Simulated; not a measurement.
# MoS2 (fluorite type): Wannier functions and tight-binding models

Aim: build maximally localised Wannier functions for MoS2 (fluorite type) from several sets of trial orbitals, and check spreads and centres, and how well the models interpolate the bands. The runs, in order: PBE, anion s p, 6×6×6; PBE, anion s p, 4×4×4; PBE, anion s p, 8×8×8; PBE, anion p, 6×6×6; PBE, metal d and anion p, 6×6×6; PBE, metal d and anion p, disentangled, 6×6×6; PBE, metal d, 6×6×6; r2SCAN, anion s p, 6×6×6; r2SCAN, anion p, 6×6×6 (level, trial orbitals, Wannier mesh).

Method: plane waves, PAW.

1 further run of the same task is left out (it didn't finish).

## Step 1: The system as given

Symmetry: Fm-3m, No. 225, cubic system. Conventional cell: a = 5.865 Å, b = 5.865 Å, c = 5.865 Å, α = 90.00°, β = 90.00°, γ = 90.00°. Mo (site symmetry m-3m) is surrounded by 8 S at 2.54 Å. Around S (site symmetry -43m) lie 4 Mo at 2.54 Å.

Structure file:

```cif
data_structure
_symmetry_space_group_name_H-M 'Fm-3m'
_symmetry_Int_Tables_number 225
_cell_length_a 5.8648
_cell_length_b 5.8648
_cell_length_c 5.8648
_cell_angle_alpha 90.000
_cell_angle_beta 90.000
_cell_angle_gamma 90.000
_cell_volume 201.72
loop_
_atom_site_label
_atom_site_type_symbol
_atom_site_symmetry_multiplicity
_atom_site_Wyckoff_symbol
_atom_site_fract_x
_atom_site_fract_y
_atom_site_fract_z
_atom_site_occupancy
Mo1 Mo 4 a 0.00000 0.00000 0.00000 1
S1 S 8 c 0.25000 0.75000 0.75000 1
```

The cell was relaxed beforehand with r2SCAN; those runs aren't shown. No spin polarisation is used; should the compound be magnetic, its bands and low-energy spectrum would differ.

## Step 2: PBE, anion s p, 6×6×6

Input file input.yaml:

```yaml
crystal:
  lattice:
    - [0.0, 2.9323968606, 2.9323968606]
    - [2.9323968606, 0.0, 2.9323968606]
    - [2.9323968606, 2.9323968606, 0.0]
  atoms:
    - { symbol: Mo, position: [0.0, 0.0, 0.0] }
    - { symbol: S, position: [0.25, 0.25, 0.25] }
    - { symbol: S, position: [0.75, 0.75, 0.75] }
kpoints:
  mp_grid: { grid: [6, 6, 6] }
  band_path:
    path:
      - [[0.0, 0.0, 0.0], [0.5, -1.629012547705e-36, 0.5], [0.625, 0.25, 0.625]]
      - [[0.375, 0.375, 0.75], [0.0, 0.0, 0.0], [0.5, 0.5, 0.5], [0.5, 0.25, 0.75], [0.5, -1.629012547705e-36, 0.5]]
    npoints: 10
hamiltonian:
  xc: pbe
scf:
  occupations: { method: fermi_dirac, width: 0.02 }
  n_extra_bands: 6
output:
  forces: false
  stress: false
  eigenvalues: true
  wannier:
    kmesh: [6, 6, 6]
    projections: [{ species: S, l: s, shell: 3 }, { species: S, l: p, shell: 3 }]
    minimise: true
    write_hr: true
    conv_tol: 1.0e-08
    max_iter: 3000
```

Launch:

```bash
$ dft run input.yaml --threads 4 --pin off --max-ram 3686MiB --backend cpu --events-out ev --progress --plain --runs-dir out
```

Standard output:

```text
Warning: RAYON_NUM_THREADS=4 ignored (pool sized by the plan → 4); use --threads N
scf.n_extra_bands = 6 over 13 filled bands (N_el = 26.0): the run solves 19 bands
Engine: dft, aarch64-unknown-linux-gnu
Pseudopotentials: kind: paw
Pseudopotential: Mo, paw, valence charge 14, recommended cutoff 420 eV (normal), Mo.paw
Pseudopotential: S, paw, valence charge 6, recommended cutoff 420 eV (normal), S.paw
Functional definition: PBE
  parameter kappa = 0.804
  parameter beta = 0.06672455060314922
  exchange = pbe_x(kappa = kappa, mu = beta*pi^2/3)
  correlation = pbe_c(beta = beta)
Crystal: 3 atoms, lattice volume = 50.431 Å³
Basis set: ecut = 420 eV, 965 PW (Γ)
Bands: 19, of which v1, the nominal top of the filled ones, is band 13 counted from 1 (12 counted from 0)
Symmetry: 48 space group operations
Space group: Fm-3m (ITA 225), of the structure as read, at distance tolerance 3.7e-5 Å
k-points: 16 of 216
Non-local potential: Mo, projectors of the file, l = 0: 3, l = 1: 2, l = 2: 2, l = 3: 1
Non-local potential: S, projectors of the file, l = 0: 2, l = 1: 2, l = 2: 2
PAW form: soft (Blöchl's): semilocal exchange-correlation on the pseudo side does not see the compensation charge
PAW one-centre angular grid: Mo, 590 points (default); XC on 64 Gauss nodes
PAW one-centre angular grid: S, 110 points (default); XC on 64 Gauss nodes
Initial density: superposition of atomic densities (neutral atoms: chi_scale 0, normalization atom), corrected by the library's trained network
Initial wavefunctions: pseudopotential atomic-orbital guess
Functional: x = pbe(κ = 0.804, μ = 0.2195149727645171), c = pbe(β = 0.06672455060314922)
SCF iter   1: F=—  HF=-6760.574791 eV  |F-HF|=—  |Δ(HF+E_count)|=         —  Δρ=6.53e-3  dr2=1.21e-2  ethr=1.77e-3  ⟨swp⟩=6.0  Hψ=1661  notcnv=0
preconditioner: auto → LDOS  [metal: Δε(μ)=0.020 eV  Ē_g=9.352 eV  σ=0.020 eV  W_gap=0.25  n_scr=14 (ndim 8)  ℏωp=22.2 eV  f_vac=0.026  D(μ)=7.53/eV (n_scr^D=112)  β→1.0]
SCF iter   2: F=—  HF=-6760.578276 eV  |F-HF|=—  |Δ(HF+E_count)|=   3.48e-3  Δρ=1.46e-3  dr2=1.23e-3  ethr=4.65e-5  ⟨swp⟩=2.5  Hψ=630  notcnv=0  defer=19
SCF iter   3: F=—  HF=-6760.578681 eV  |F-HF|=—  |Δ(HF+E_count)|=   4.06e-4  Δρ=6.30e-4  dr2=1.70e-4  ethr=4.73e-6  ⟨swp⟩=2.1  Hψ=462  notcnv=0  defer=19
SCF iter   4: F=—  HF=-6760.578701 eV  |F-HF|=—  |Δ(HF+E_count)|=   1.93e-5  Δρ=2.86e-4  dr2=7.38e-5  ethr=6.52e-7  ⟨swp⟩=2.6  Hψ=478  notcnv=0  defer=19
SCF iter   5: F=—  HF=-6760.578687 eV  |F-HF|=—  |Δ(HF+E_count)|=   1.41e-5  Δρ=8.03e-5  dr2=3.69e-6  ethr=2.84e-7  ⟨swp⟩=2.1  Hψ=427  notcnv=0  defer=19
SCF iter   6: F=—  HF=-6760.578688 eV  |F-HF|=—  |Δ(HF+E_count)|=   1.01e-6  Δρ=3.15e-5  dr2=8.91e-7  ethr=1.42e-8  ⟨swp⟩=2.3  Hψ=412  notcnv=0  defer=19
SCF iter   7: F=-6760.578687 eV  HF=-6760.578687 eV  |F-HF|=1.59e-8  |Δ(HF+E_count)|=   7.95e-8  Δρ=4.48e-6  dr2=4.85e-9  ethr=3.85e-10  ⟨swp⟩=5.4  Hψ=1026  notcnv=0
SCF 1 converged in 7 iterations: F = -6760.578687 eV  dr2 = 4.85e-9
NSCF: frozen V_eff on 62 k-points
NSCF: frozen V_eff on 19 k-points
the Wannier pass solved 19 of the 216 points of its mesh, and has the states at the others by symmetry: states obtained by the crystal's operations at points that were solved too leave a residual of 2.29e-13 eV (read by the count's bands and the next), within 4.17e-6 eV
NSCF: frozen V_eff on 19 k-points
the Wannier pass solved 19 of the 216 points of its mesh, and has the states at the others by symmetry: states obtained by the crystal's operations at points that were solved too leave a residual of 2.33e-13 eV (read by the count's bands and the next), within 4.17e-6 eV
SCF converged after 7 iterations
Free energy (F): -6760.578687 eV
Harris-Foulkes:  -6760.578687 eV  (|F-HF|=1.59e-8)
Internal energy: -6760.569590 eV  (E = F + TS)
E sigma→0 (E₀):  -6760.574139 eV
Entropy (-TS):   -0.009097 eV (-3.032 meV/atom)
Fermi energy:    11.978758 eV
--- Per-component energies (eV) ---
  E_band       = -120.136620
  E_kinetic    = 655.813629
  E_local      = -1385.064262  (includes V_loc(G=0)·N_el)
  E_nonlocal   = 200.660213
  E_hartree    = 483.148882
  E_xc         = -377.747322
  E_vxc        = -404.101204  (∫ρ·V_xc dr)
  E_paw        = -4401.825685  (= ΣΔE_a)
  E_vpaw       = -153.742834  (= ΣTr[D̂ρ^β])
  E_aug_tail   = 0.000055  (compensation charges beyond the density's cutoff)
  E_ewald      = -1935.555101
  E_smearing   = -0.009097  (= −TS)
  E_closure    = 0.000000  (closes the sum)
  Σ components = -6760.578687   (vs F -6760.578687, Δ=0.00e0)
--- Band table (eV; the first three rows and the last of 16) ---
  k-point 0: bands = ["-49.1037", "-23.1867", "-23.1867", "-23.1867", "-3.3503", "1.2235", "5.9593", "5.9593", "5.9593", "11.0107", "11.0107", "11.5058", "11.5058", "11.5058", "16.1993", "16.1993", "16.1993", "17.0999", "17.0999"]
  k-point 1: bands = ["-49.1034", "-23.1965", "-23.1881", "-23.1881", "-3.0725", "0.6630", "6.1591", "6.1591", "6.8221", "10.0335", "10.0335", "10.6186", "12.2493", "12.2493", "14.4590", "15.5912", "15.5912", "18.2219", "18.2219"]
  k-point 2: bands = ["-49.1026", "-23.2161", "-23.1910", "-23.1910", "-2.3474", "-0.3222", "6.6130", "6.6130", "8.2790", "9.0783", "9.2730", "9.2730", "11.9647", "11.9647", "13.5069", "15.6986", "15.6986", "19.1978", "20.0977"]
  k-point 15: bands = ["-49.1018", "-23.2202", "-23.2069", "-23.2003", "-1.2700", "-0.9131", "5.0756", "6.1675", "7.6109", "8.9005", "9.5431", "11.8048", "12.2664", "12.6841", "13.7720", "14.4206", "15.8344", "18.2152", "20.0382"]
Wannier search: line search 1 of at most 3000: gauge-dependent spread (as the search counts it) 5.4801372 Å², largest recent change 4.5e-1 Å² and fall left 5.3e-4 Å² against conv_tol 1.0e-8 Å², 0 stops escaped
```

It took 3.9 s on 4 threads of Arm Neoverse N1, shared host; peak memory 0.39 GiB.

wannier.win names the bands that the functions span: 5-6, combinations of 7-14 (counted from 1; 13 are filled by count, though the bands overlap). Combinations are drawn from entangled bands, so such a model needn't follow any one band.

The head of wannier.spreads.toml:

```toml
omega_i_ang2 = 14.3898512484582
omega_d_ang2 = 0.016325415486330697
omega_od_ang2 = 1.7631320660474106
omega_total_ang2 = 16.16930872999194
least_projectability = 0.5305601305093843
b_vectors_match_mmn = true
n_iter = 22
converged = true
rejected_fitted_steps = 0
```

The functions (centres in Å, on-site energies from the highest level of the last filled band):

| n | x | y | z | spread (Å²) | on-site (eV) | nearest atoms | distance (Å) |
| --- | --- | --- | --- | --- | --- | --- | --- |
| 1 | 1.880 | 1.880 | 1.052 | 2.021 | -6.535 | S2 | 0.72 |
| 2 | 3.984 | 4.813 | 3.984 | 2.021 | -6.535 | S3 | 0.72 |
| 3 | 1.052 | 1.880 | 1.880 | 2.021 | -6.535 | S2 | 0.72 |
| 4 | 1.052 | 1.052 | 1.052 | 2.021 | -6.535 | S2 | 0.72 |
| 5 | 1.880 | 1.052 | 1.880 | 2.021 | -6.535 | S2 | 0.72 |
| 6 | 4.813 | 4.813 | 4.813 | 2.021 | -6.535 | S3 | 0.72 |
| 7 | 4.813 | 3.984 | 3.984 | 2.021 | -6.535 | S3 | 0.72 |
| 8 | 3.984 | 3.984 | 4.813 | 2.021 | -6.535 | S3 | 0.72 |

The largest hoppings ⟨m, 0|H|n, R⟩, one of each Hermitian pair (signs follow the phases of the functions):

| m | n | R | distance (Å) | t (eV) |
| --- | --- | --- | --- | --- |
| 7 | 8 | 0 0 0 | 1.17 | 2.303 |
| 2 | 8 | 0 0 0 | 1.17 | 2.303 |
| 1 | 4 | 0 0 0 | 1.17 | 2.303 |
| 4 | 5 | 0 0 0 | 1.17 | -2.303 |
| 3 | 4 | 0 0 0 | 1.17 | 2.303 |
| 3 | 5 | 0 0 0 | 1.17 | 2.303 |
| 1 | 5 | 0 0 0 | 1.17 | 2.303 |
| 2 | 7 | 0 0 0 | 1.17 | -2.303 |

Interpolated bands at the corners of the path, eV from the highest level of the last filled band:

| point | e1 | e2 | e3 | e4 | e5 | e6 | e7 | e8 |
| --- | --- | --- | --- | --- | --- | --- | --- | --- |
| Γ | -15.77 | -11.20 | -6.46 | -6.46 | -6.46 | -0.91 | -0.91 | -0.91 |
| X | -13.85 | -13.12 | -7.76 | -5.47 | -5.47 | -2.92 | -2.92 | 0.54 |
| U | -13.65 | -13.43 | -7.28 | -5.74 | -5.24 | -3.64 | -2.73 | -0.29 |
| K | -13.65 | -13.43 | -7.28 | -5.74 | -5.24 | -3.64 | -2.73 | -0.29 |
| Γ | -15.77 | -11.20 | -6.46 | -6.46 | -6.46 | -0.91 | -0.91 | -0.91 |
| L | -14.06 | -13.49 | -5.55 | -5.55 | -4.15 | -3.43 | -3.35 | -3.35 |
| W | -13.52 | -13.52 | -6.94 | -6.77 | -4.17 | -4.17 | -2.82 | 0.22 |
| X | -13.85 | -13.12 | -7.76 | -5.47 | -5.47 | -2.92 | -2.92 | 0.54 |

Along the path each interpolated band stays within 0.00, 0.00, 0.03, 0.01, 0.03, 0.39, 0.33, 0.17 eV of the nearest computed level, from the lowest band up.

## Step 3: PBE, anion s p, 4×4×4

input.yaml: that of step 2 with these lines changed.

```diff
@@ -26,3 +26,3 @@
   wannier:
-    kmesh: [6, 6, 6]
+    kmesh: [4, 4, 4]
     projections: [{ species: S, l: s, shell: 3 }, { species: S, l: p, shell: 3 }]
```

Launch:

```bash
$ dft run input.yaml --threads 4 --pin off --max-ram 3686MiB --backend cpu --events-out ev --progress --plain --runs-dir out
```

Standard output, shortened:

```text
Warning: RAYON_NUM_THREADS=4 ignored (pool sized by the plan → 4); use --threads N
scf.n_extra_bands = 6 over 13 filled bands (N_el = 26.0): the run solves 19 bands
[...]
[... 4 set-up lines as earlier in the session ...]
[...]
Crystal: 3 atoms, lattice volume = 50.431 Å³
[...]
Fermi energy:    11.978758 eV
[...]
--- Band table (eV; the first three rows and the last of 16) ---
  k-point 0: bands = ["-49.1037", "-23.1867", "-23.1867", "-23.1867", "-3.3503", "1.2235", "5.9593", "5.9593", "5.9593", "11.0107", "11.0107", "11.5058", "11.5058", "11.5058", "16.1993", "16.1993", "16.1993", "17.0999", "17.0999"]
[...]
Wannier search: line search 1 of at most 3000: gauge-dependent spread (as the search counts it) 5.1532178 Å², largest recent change 3.5e-1 Å² and fall left 4.4e-4 Å² against conv_tol 1.0e-8 Å², 0 stops escaped
```

Wall time 2.6 s (4 threads of Arm Neoverse N1, shared host); peak memory 0.3 GiB.

wannier.win names the bands that the functions span: 5-6, combinations of 7-14 (counted from 1; 13 are filled by count, though the bands overlap). Combinations are drawn from entangled bands, so such a model needn't follow any one band.

The head of wannier.spreads.toml:

```toml
omega_i_ang2 = 11.98882842904544
omega_d_ang2 = 0.012151500900355001
omega_od_ang2 = 1.8073349571775044
omega_total_ang2 = 13.8083148871233
least_projectability = 0.5278468904123731
b_vectors_match_mmn = true
n_iter = 22
converged = true
rejected_fitted_steps = 0
```

The functions (centres in Å, on-site energies from the highest level of the last filled band):

| n | x | y | z | spread (Å²) | on-site (eV) | nearest atoms | distance (Å) |
| --- | --- | --- | --- | --- | --- | --- | --- |
| 1 | 1.056 | 1.056 | 1.056 | 1.726 | -6.536 | S2 | 0.71 |
| 2 | 4.809 | 3.988 | 3.988 | 1.726 | -6.536 | S3 | 0.71 |
| 3 | 1.876 | 1.056 | 1.876 | 1.726 | -6.536 | S2 | 0.71 |
| 4 | 1.056 | 1.876 | 1.876 | 1.726 | -6.536 | S2 | 0.71 |
| 5 | 1.876 | 1.876 | 1.056 | 1.726 | -6.536 | S2 | 0.71 |
| 6 | 4.809 | 4.809 | 4.809 | 1.726 | -6.536 | S3 | 0.71 |
| 7 | 3.988 | 4.809 | 3.988 | 1.726 | -6.536 | S3 | 0.71 |
| 8 | 3.988 | 3.988 | 4.809 | 1.726 | -6.536 | S3 | 0.71 |

Along the path each interpolated band stays within 0.01, 0.01, 0.07, 0.06, 0.05, 0.58, 0.41, 0.27 eV of the nearest computed level, from the lowest band up.

## Step 4: PBE, anion s p, 8×8×8

input.yaml: that of step 3 with these lines changed.

```diff
@@ -26,3 +26,3 @@
   wannier:
-    kmesh: [4, 4, 4]
+    kmesh: [8, 8, 8]
     projections: [{ species: S, l: s, shell: 3 }, { species: S, l: p, shell: 3 }]
```

Launch:

```bash
$ dft run input.yaml --threads 4 --pin off --max-ram 3686MiB --backend cpu --events-out ev --progress --plain --runs-dir out
```

Standard output, shortened:

```text
Warning: RAYON_NUM_THREADS=4 ignored (pool sized by the plan → 4); use --threads N
scf.n_extra_bands = 6 over 13 filled bands (N_el = 26.0): the run solves 19 bands
[...]
[... 4 set-up lines as earlier in the session ...]
[...]
Crystal: 3 atoms, lattice volume = 50.431 Å³
[...]
Fermi energy:    11.978758 eV
[...]
--- Band table (eV; the first three rows and the last of 16) ---
  k-point 0: bands = ["-49.1037", "-23.1867", "-23.1867", "-23.1867", "-3.3503", "1.2235", "5.9593", "5.9593", "5.9593", "11.0107", "11.0107", "11.5058", "11.5058", "11.5058", "16.1993", "16.1993", "16.1993", "17.0999", "17.0999"]
[...]
Wannier search: line search 1 of at most 3000: gauge-dependent spread (as the search counts it) 5.6061731 Å², largest recent change 5.1e-1 Å² and fall left 5.2e-4 Å² against conv_tol 1.0e-8 Å², 0 stops escaped
```

Run time: 6.4 s. Hardware: 4 threads of Arm Neoverse N1, shared host; peak memory 0.56 GiB.

wannier.win names the bands that the functions span: 5-6, combinations of 7-14 (counted from 1; 13 are filled by count, though the bands overlap). Combinations are drawn from entangled bands, so such a model needn't follow any one band.

The head of wannier.spreads.toml:

```toml
omega_i_ang2 = 15.912484368498042
omega_d_ang2 = 0.01876915415157381
omega_od_ang2 = 1.7184920433454605
omega_total_ang2 = 17.649745565995076
least_projectability = 0.5278468904012161
b_vectors_match_mmn = true
n_iter = 22
converged = true
rejected_fitted_steps = 1
```

The functions (centres in Å, on-site energies from the highest level of the last filled band):

| n | x | y | z | spread (Å²) | on-site (eV) | nearest atoms | distance (Å) |
| --- | --- | --- | --- | --- | --- | --- | --- |
| 1 | 1.882 | 1.882 | 1.050 | 2.206 | -6.537 | S2 | 0.72 |
| 2 | 3.983 | 4.814 | 3.983 | 2.206 | -6.537 | S3 | 0.72 |
| 3 | 1.050 | 1.882 | 1.882 | 2.206 | -6.537 | S2 | 0.72 |
| 4 | 1.050 | 1.050 | 1.050 | 2.206 | -6.537 | S2 | 0.72 |
| 5 | 1.882 | 1.050 | 1.882 | 2.206 | -6.537 | S2 | 0.72 |
| 6 | 4.814 | 4.814 | 4.814 | 2.206 | -6.537 | S3 | 0.72 |
| 7 | 4.814 | 3.983 | 3.983 | 2.206 | -6.537 | S3 | 0.72 |
| 8 | 3.983 | 3.983 | 4.814 | 2.206 | -6.537 | S3 | 0.72 |

Along the path each interpolated band stays within 0.00, 0.00, 0.02, 0.01, 0.02, 0.36, 0.53, 0.21 eV of the nearest computed level, from the lowest band up.

[end of part 1 of 4]
